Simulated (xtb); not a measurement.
**C2H6SZn (SMILES CS[CH2][ZnH]) at GFN2-xTB**

Aim: the solvation energy at fixed shape (GBSA, acetone) of C2H6SZn at GFN2-xTB, from 2 runs. 

The calculation is run with xtb 6.7.1.

5 further runs of the same task are left out: 2 that didn't finish, 3 set aside as unsound or not needed.

## Step 1: The system as given

The species is C2H6SZn (10 atoms), meant as a singlet with charge 0. SMILES: `CS[CH2][ZnH]`. The shape was relaxed beforehand at GFN2-xTB. This is one conformer, not always the lowest.

Bond lengths: C1–S2 1.815 Å, S2–C3 1.828 Å, C3–Zn4 2.014 Å, C1–H5 1.087 Å, C1–H6 1.085 Å, C1–H7 1.094 Å, C3–H8 1.089 Å, C3–H9 1.087 Å, Zn4–H10 1.523 Å. Some angles: C1–S2–C3 98.5°, S2–C3–Zn4 96.6°, S2–C1–H5 109.2°, S2–C1–H6 107.4°, S2–C1–H7 109.7°, S2–C3–H8 104.3°, S2–C3–H9 106.7°, Zn4–C3–H8 114.2°, Zn4–C3–H9 124.8°, C3–Zn4–H10 151.8°.

## Step 2: Energy and forces at GFN2-xTB

Input file .CHRG:

```
0
```

Input file .UHF:

```
0
```

Input file start.xyz:

```xyz
10

C     -1.25924200     0.70710000    -0.23420100
S     -0.12019500     0.57521100     1.17209400
C      0.66598100    -1.01653400     0.73589700
Zn     1.74500300    -0.32490900    -0.81722800
H     -2.01840700    -0.06739200    -0.15376100
H     -1.72395400     1.68652600    -0.18494200
H     -0.70368500     0.59975600    -1.17097800
H      1.25898600    -1.27203800     1.61234000
H     -0.13347500    -1.74883900     0.65894600
H      2.37208900     0.81002000    -1.61536800
```

Command:

```console
$ xtb --grad --gfn 2 --json --parallel 1 -- start.xyz > run.log
```

Log, cut to the lines that bear on the results:

```text
* xtb version 6.7.1
[...]
          :  # basis functions                  28          :
[...]
          :  # electrons                        22          :
[...]
          :  Hamiltonian                  GFN2-xTB          :
[...]
          :  net charge                          0          :
          :  unpaired electrons                  0          :
[...]
   *** convergence criteria satisfied after 12 iterations ***
[...]
         ::                     SUMMARY                     ::
         :::::::::::::::::::::::::::::::::::::::::::::::::::::
         :: total energy             -11.094313270391 Eh    ::
         :: gradient norm              0.000159626840 Eh/a0 ::
         :: HOMO-LUMO gap              3.564409516146 eV    ::
         ::.................................................::
         :: SCC energy               -11.200518447798 Eh    ::
         :: -> isotropic ES            0.035301229272 Eh    ::
         :: -> anisotropic ES          0.001660459568 Eh    ::
         :: -> anisotropic XC          0.009301341079 Eh    ::
         :: -> dispersion             -0.006075248529 Eh    ::
         :: repulsion energy           0.106205177406 Eh    ::
         :: add. restraining           0.000000000000 Eh    ::
         :: total charge               0.000000000000 e     ::
         :::::::::::::::::::::::::::::::::::::::::::::::::::::
[...]
        11        2.0000           -0.3490302              -9.4976 (HOMO)
        12                         -0.2180406              -5.9332 (LUMO)
[...]
     #   Z          covCN         q      C6AA      α(0)
     1   6 C        3.744    -0.043    21.414     6.601
     2  16 S        2.290    -0.214   150.188    20.626
     3   6 C        3.648    -0.114    23.040     6.897
     4  30 Zn       2.064     0.230   122.488    21.619
     5   1 H        0.925     0.053     2.277     2.360
     6   1 H        0.925     0.061     2.190     2.314
     7   1 H        0.924     0.045     2.379     2.412
     8   1 H        0.925     0.045     2.388     2.417
     9   1 H        0.925     0.040     2.443     2.444
    10   1 H        0.882    -0.104     5.737     3.749
[...]
     #   Z sym  total        # sym  WBO       # sym  WBO       # sym  WBO
 ---------------------------------------------------------------------------
     1   6 C    3.985 --     2 S    1.011     5 H    0.984     6 H    0.982
                             7 H    0.952
     2  16 S    2.206 --     1 C    1.011     3 C    1.003     4 Zn   0.139
     3   6 C    3.905 --     2 S    1.003     9 H    0.971     8 H    0.961
                             4 Zn   0.748    10 H    0.201
     4  30 Zn   1.752 --    10 H    0.770     3 C    0.748     2 S    0.139
     5   1 H    0.997 --     1 C    0.984
     6   1 H    0.996 --     1 C    0.982
     7   1 H    0.998 --     1 C    0.952
     8   1 H    0.998 --     3 C    0.961
     9   1 H    0.998 --     3 C    0.971
    10   1 H    0.989 --     4 Zn   0.770     3 C    0.201
 ---------------------------------------------------------------------------
[...]
molecular dipole:
                 x           y           z       tot (Debye)
 q only:       -0.066      -0.375      -0.602
   full:       -0.226      -0.752      -0.701       2.674
molecular quadrupole (traceless):
[...]
          | TOTAL ENERGY              -11.094313270391 Eh   |
          | GRADIENT NORM               0.000159626840 Eh/α |
          | HOMO-LUMO GAP               3.564409516146 eV   |
           -------------------------------------------------
[...]
```

Standard error:

```text
normal termination of xtb
```

Run time: 0.03 s. Hardware: 1 thread of AMD EPYC 9R45 (Zen 5), shared host.

## Step 3: Energy and one-electron properties at GFN2-xTB (GBSA acetone)

Input file mol.json:

```json
{
 "schema_name": "qcschema_molecule",
 "schema_version": 2,
 "symbols": [
  "C",
  "S",
  "C",
  "Zn",
  "H",
  "H",
  "H",
  "H",
  "H",
  "H"
 ],
 "geometry": [
  -2.3796225,
  1.33622534,
  -0.44257575,
  -0.22713563,
  1.08699125,
  2.21493665,
  1.25852169,
  -1.92097086,
  1.39064379,
  3.29757776,
  -0.61398903,
  -1.5443371,
  -3.81423644,
  -0.12735242,
  -0.29056618,
  -3.25780091,
  3.18707224,
  -0.34948973,
  -1.32977193,
  1.13337458,
  -2.21282772,
  2.37913873,
  -2.40380344,
  3.04688102,
  -0.25223119,
  -3.30482675,
  1.24522747,
  4.48259855,
  1.53071596,
  -3.05260311
 ],
 "molecular_charge": 0,
 "molecular_multiplicity": 1
}
```

Command:

```console
$ xtb mol.json --dipole -v --gbsa acetone --gfn2 --ceh -P 1 > xtb.out 2> xtb.err
```

Log:

```text
* xtb version 6.7.1
$$$$$$$$$$$$$$$$$$$$$$$$$$$$$$$$$$$$$$$$$$$$$$$$$$$$$$$$$$$$$$$$$$$$$$$$
 CONSTRAINTS & SCANS: DEBUG SECTION
$$$$$$$$$$$$$$$$$$$$$$$$$$$$$$$$$$$$$$$$$$$$$$$$$$$$$$$$$$$$$$$$$$$$$$$$
   ID    Z sym.   atoms
    1    6 C      1, 3
    2   16 S      2
    3   30 Zn     4
    4    1 H      5-10
$$$$$$$$$$$$$$$$$$$$$$$$$$$$$$$$$$$$$$$$$$$$$$$$$$$$$$$$$$$$$$$$$$$$$$$$

           -------------------------------------------------
          |                Calculation Setup                |
           -------------------------------------------------

          program call               : xtb mol.json --dipole -v --gbsa acetone --gfn2 --ceh -P 1
          coordinate file            : mol.json
          xtbhome directory          : .
          path for xtb               : <dir>
          xcontrol input file        : mol.json
          omp threads                :                     1

molecular fragmentation (1/2 indicates fragments):
1111111112
# atoms in fragment 1/2:     9     1
 fragment masses (1/2) :      126.50        1.01
CMA distance (Bohr)    :   4.489
constraining FC (au)   :  0.0500
------------------------------------
 Calculation of CEH charges
 CEH charges written to ceh.charges
------------------------------------

           -------------------------------------------------
          |                 G F N 2 - x T B                 |
           -------------------------------------------------

      * Hamiltonian:
        H0-scaling (s, p, d)           1.850000    2.230000    2.230000
        zeta-weighting                 0.500000
      * Dispersion:
        s8                             2.700000
        a1                             0.520000
        a2                             5.000000
        s9                             5.000000
      * Repulsion:
        kExp                           1.500000    1.000000
        rExp                           1.000000
      * Coulomb:
        alpha                          2.000000
        third order                    shell-resolved
        anisotropic                    true
        a3                             3.000000
        a5                             4.000000
        cn-shift                       1.200000
        cn-exp                         4.000000
        max-rad                        5.000000

      * Solvation model:               GBSA
        Solvent                        acetone
        Parameter file                 internal GFN2-xTB/GBSA
        Dielectric constant                2.0700E+01
        Reference state                gsolv [1 M gas/solution]
        Free energy shift                  4.0156E-03 Eh       2.5198E+00 kcal/mol
        Temperature                        2.9815E+02 K
        Density                            7.9000E-01 kg/L
        Solvent mass                       5.8080E+01 g/mol
        Interaction kernel             Still
        Born radius scaling (c1)           1.6568E+00
        Born radii integrator          GBOBC
        Born offset                        0.0000E+00 a0       0.0000E+00 AA
        H-bond correction              true
        Ion screening                  false
        Surface tension                    1.0000E-05 Eh       1.5569E+01 dyn/cm
        Grid points                               230 per atom

          ...................................................
          :                      SETUP                      :
          :.................................................:
          :  # basis functions                  28          :
          :  # atomic orbitals                  27          :
          :  # shells                           15          :
          :  # electrons                        22          :
          :  max. iterations                   250          :
          :  Hamiltonian                  GFN2-xTB          :
          :  restarted?                      false          :
          :  GBSA solvation                   true          :
          :  PC potential                    false          :
          :  electronic temp.          300.0000000     K    :
          :  accuracy                    1.0000000          :
          :  -> integral cutoff          0.2500000E+02      :
          :  -> integral neglect         0.1000000E-07      :
          :  -> SCF convergence          0.1000000E-05 Eh   :
          :  -> wf. convergence          0.1000000E-03 e    :
          :  Broyden damping             0.4000000          :
          :  net charge                          0          :
          :  unpaired electrons                  0          :
          ...................................................

 iter      E             dE          RMSdq      gap      omega  full diag
   1    -11.1210982 -0.111211E+02  0.108E+01    3.77       0.0  T
   2    -11.1552604 -0.341622E-01  0.569E+00    3.86       1.0  T
   3    -11.0853363  0.699241E-01  0.427E+00    3.40       1.0  T
   4    -11.2070376 -0.121701E+00  0.971E-01    3.55       1.0  T
   5    -11.2084570 -0.141944E-02  0.537E-01    3.58       1.0  T
   6    -11.2088162 -0.359163E-03  0.204E-01    3.56       1.0  T
   7    -11.2088655 -0.492906E-04  0.690E-02    3.56       1.0  T
   8    -11.2088735 -0.801453E-05  0.139E-02    3.56       2.3  T
   9    -11.2088736 -0.647300E-07  0.854E-03    3.56       3.7  T
  10    -11.2088736 -0.224053E-07  0.211E-03    3.56      15.0  T
  11    -11.2088736  0.433981E-08  0.850E-04    3.56      37.2  T
  12    -11.2088736 -0.947882E-08  0.194E-04    3.56     162.8  T

   *** convergence criteria satisfied after 12 iterations ***

         #    Occupation            Energy/Eh            Energy/eV
      -------------------------------------------------------------
         1        2.0000           -0.7109704             -19.3465
       ...           ...                  ...                  ...
         5        2.0000           -0.5049229             -13.7397
         6        2.0000           -0.4932495             -13.4220
         7        2.0000           -0.4909918             -13.3606
         8        2.0000           -0.4574780             -12.4486
         9        2.0000           -0.4476087             -12.1801
        10        2.0000           -0.4088175             -11.1245
        11        2.0000           -0.3515545              -9.5663 (HOMO)
        12                         -0.2206523              -6.0043 (LUMO)
        13                         -0.1873783              -5.0988
        14                         -0.1357019              -3.6926
        15                         -0.1019648              -2.7746
        16                         -0.0061986              -0.1687
       ...                                ...                  ...
        27                          0.7068761              19.2351
      -------------------------------------------------------------
                  HL-Gap            0.1309022 Eh            3.5620 eV
             Fermi-level           -0.2861034 Eh           -7.7853 eV

 SCC (total)                   0 d,  0 h,  0 min,  0.003 sec
 SCC setup                      ...        0 min,  0.000 sec (  4.958%)
 Dispersion                     ...        0 min,  0.000 sec (  0.858%)
 classical contributions        ...        0 min,  0.000 sec (  0.249%)
 integral evaluation            ...        0 min,  0.000 sec ( 13.233%)
 iterations                     ...        0 min,  0.002 sec ( 53.312%)
 molecular gradient             ...        0 min,  0.001 sec ( 25.778%)
 printout                       ...        0 min,  0.000 sec (  1.380%)

         :::::::::::::::::::::::::::::::::::::::::::::::::::::
         ::                     SUMMARY                     ::
         :::::::::::::::::::::::::::::::::::::::::::::::::::::
         :: total energy             -11.102663132623 Eh    ::
         :: total w/o Gsasa/hb       -11.095244312565 Eh    ::
         :: gradient norm              0.003753800799 Eh/a0 ::
         :: HOMO-LUMO gap              3.562030373115 eV    ::
         ::.................................................::
         :: HOMO orbital eigv.        -9.566285069656 eV    ::
         :: LUMO orbital eigv.        -6.004254696541 eV    ::
         ::.................................................::
         :: SCC energy               -11.208868310798 Eh    ::
         :: -> isotropic ES            0.038742195822 Eh    ::
         :: -> anisotropic ES          0.001821515126 Eh    ::
         :: -> anisotropic XC          0.009168378979 Eh    ::
         :: -> dispersion             -0.006086500176 Eh    ::
         :: -> Gsolv                  -0.008872125120 Eh    ::
         ::    -> Gelec               -0.001453305062 Eh    ::
         ::    -> Gsasa               -0.010033131616 Eh    ::
         ::    -> Ghb                 -0.001401239447 Eh    ::
         ::    -> Gshift               0.004015551005 Eh    ::
         :: repulsion energy           0.106205178174 Eh    ::
         :: add. restraining           0.000000000000 Eh    ::
         :: total charge              -0.000000000000 e     ::
         ::.................................................::
         :: atomisation energy         1.823843493856 Eh    ::
         :::::::::::::::::::::::::::::::::::::::::::::::::::::

           -------------------------------------------------
          |                Property Printout                |
           -------------------------------------------------

    * Orbital Energies and Occupations

         #    Occupation            Energy/Eh            Energy/eV
      -------------------------------------------------------------
         1        2.0000           -0.7109704             -19.3465
         2        2.0000           -0.6075230             -16.5315
         3        2.0000           -0.5813435             -15.8192
         4        2.0000           -0.5166502             -14.0588
         5        2.0000           -0.5049229             -13.7397
         6        2.0000           -0.4932495             -13.4220
         7        2.0000           -0.4909918             -13.3606
         8        2.0000           -0.4574780             -12.4486
         9        2.0000           -0.4476087             -12.1801
        10        2.0000           -0.4088175             -11.1245
        11        2.0000           -0.3515545              -9.5663 (HOMO)
        12                         -0.2206523              -6.0043 (LUMO)
        13                         -0.1873783              -5.0988
        14                         -0.1357019              -3.6926
        15                         -0.1019648              -2.7746
        16                         -0.0061986              -0.1687
        17                          0.0090619               0.2466
        18                          0.0176379               0.4800
        19                          0.0353455               0.9618
        20                          0.1654420               4.5019
        21                          0.1741030               4.7376
        22                          0.1953497               5.3157
       ...                                ...                  ...
        27                          0.7068761              19.2351
      -------------------------------------------------------------
                  HL-Gap            0.1309022 Eh            3.5620 eV
             Fermi-level           -0.2861034 Eh           -7.7853 eV

     #   Z          covCN         q      C6AA      α(0)
     1   6 C        3.744    -0.054    21.610     6.632
     2  16 S        2.290    -0.239   151.297    20.702
     3   6 C        3.648    -0.114    23.039     6.897
     4  30 Zn       2.064     0.247   122.266    21.600
     5   1 H        0.925     0.067     2.123     2.279
     6   1 H        0.925     0.072     2.069     2.249
     7   1 H        0.924     0.056     2.248     2.345
     8   1 H        0.925     0.050     2.315     2.379
     9   1 H        0.925     0.054     2.276     2.359
    10   1 H        0.882    -0.139     7.158     4.188

 Mol. C6AA /au·bohr⁶  :       1821.087121
 Mol. C8AA /au·bohr⁸  :      71880.053308
 Mol. α(0) /au        :         71.629182

Wiberg/Mayer (AO) data.
largest (>0.10) Wiberg bond orders for each atom

 ---------------------------------------------------------------------------
     #   Z sym  total        # sym  WBO       # sym  WBO       # sym  WBO
 ---------------------------------------------------------------------------
     1   6 C    3.980 --     2 S    1.010     5 H    0.982     6 H    0.980
                             7 H    0.949
     2  16 S    2.207 --     1 C    1.010     3 C    1.003     4 Zn   0.138
     3   6 C    3.911 --     2 S    1.003     9 H    0.969     8 H    0.961
                             4 Zn   0.755    10 H    0.201
     4  30 Zn   1.753 --    10 H    0.762     3 C    0.755     2 S    0.138
     5   1 H    0.996 --     1 C    0.982
     6   1 H    0.995 --     1 C    0.980
     7   1 H    0.997 --     1 C    0.949
     8   1 H    0.997 --     3 C    0.961
     9   1 H    0.997 --     3 C    0.969
    10   1 H    0.981 --     4 Zn   0.762     3 C    0.201
 ---------------------------------------------------------------------------

Topologies differ in total number of bonds
Writing topology from bond orders to xtbtopo.mol

molecular dipole:
                 x           y           z       tot (Debye)
 q only:       -0.223      -0.492      -0.570
   full:       -0.309      -0.819      -0.677       2.812
molecular quadrupole (traceless):
                xx          xy          yy          xz          yz          zz
 q only:        1.830      -2.977       0.520       1.758      -0.247      -2.350
  q+dip:        2.203      -2.763       1.666       2.365      -1.970      -3.869
   full:        2.806      -4.601       0.716       3.934      -0.086      -3.521

           -------------------------------------------------
          | TOTAL ENERGY              -11.102663132623 Eh   |
          | GRADIENT NORM               0.003753800799 Eh/α |
          | HOMO-LUMO GAP               3.562030373115 eV   |
           -------------------------------------------------

------------------------------------------------------------------------
 unit  open   action     filename
   10 false : read       mol.json
   10 false : read       mol.json
   10 false : read       mol.json
   10 false : read       <dir>
   10 false : written    ceh.charges
   10 false : written    charges
   10 false : written    wbo
   10 false : written    xtbtopo.mol
   10 false : written    xtbrestart

------------------------------------------------------------------------
------------------------------------------------------------------------
 total:
 * wall-time:     0 d,  0 h,  0 min,  0.011 sec
 *  cpu-time:     0 d,  0 h,  0 min,  0.011 sec
 * ratio c/w:     0.997 speedup
 SCF:
 * wall-time:     0 d,  0 h,  0 min,  0.003 sec
 *  cpu-time:     0 d,  0 h,  0 min,  0.003 sec
 * ratio c/w:     0.998 speedup
```

Standard error:

```text
normal termination of xtb
```

It took 0.029 s on 1 thread of AMD EPYC 9R45 (Zen 5), shared host.

Atomic charges (e):

```
atom  Mulliken     Ceh
  C1    -0.054  -0.057
  S2    -0.239  -0.117
  C3    -0.114  -0.230
 Zn4    +0.247  +0.362
  H5    +0.067  +0.031
  H6    +0.072  +0.060
  H7    +0.056  +0.037
  H8    +0.050  +0.058
  H9    +0.054  +0.029
 H10    -0.139  -0.173
```

## Step 4: Results

At GFN2-xTB:

| quantity | value |
| --- | --- |
| gas phase: total energy | -11.09431 Eh |
| gas phase: dipole moment | 2.67 D |
| gas phase: HOMO energy | -9.50 eV |
| gas phase: LUMO energy | -5.93 eV |
| gas phase: HOMO–LUMO gap | 3.56 eV |
| gas phase: dispersion energy | -15.95 kJ/mol |
| gas phase: largest force on an atom | 0.004 eV/Å |
| gas phase: mean polarisability (D4 model) | 71.4 bohr³ |
| GBSA, acetone: total energy | -11.10266 Eh |
| GBSA, acetone: dipole moment | 2.81 D |
| GBSA, acetone: HOMO energy | -9.57 eV |
| GBSA, acetone: LUMO energy | -6.00 eV |
| GBSA, acetone: HOMO–LUMO gap | 3.56 eV |
| GBSA, acetone: dispersion energy | -15.98 kJ/mol |
| GBSA, acetone: solvent term in the energy | -23.3 kJ/mol |
| GBSA, acetone: mean polarisability (D4 model) | 71.6 bohr³ |
| energy change from gas to solvent at fixed shape | -0.227 eV |

What this shows: The solvent model (GBSA, acetone) lowers the energy by 0.23 eV (−21.9 kJ/mol) at the same shape.
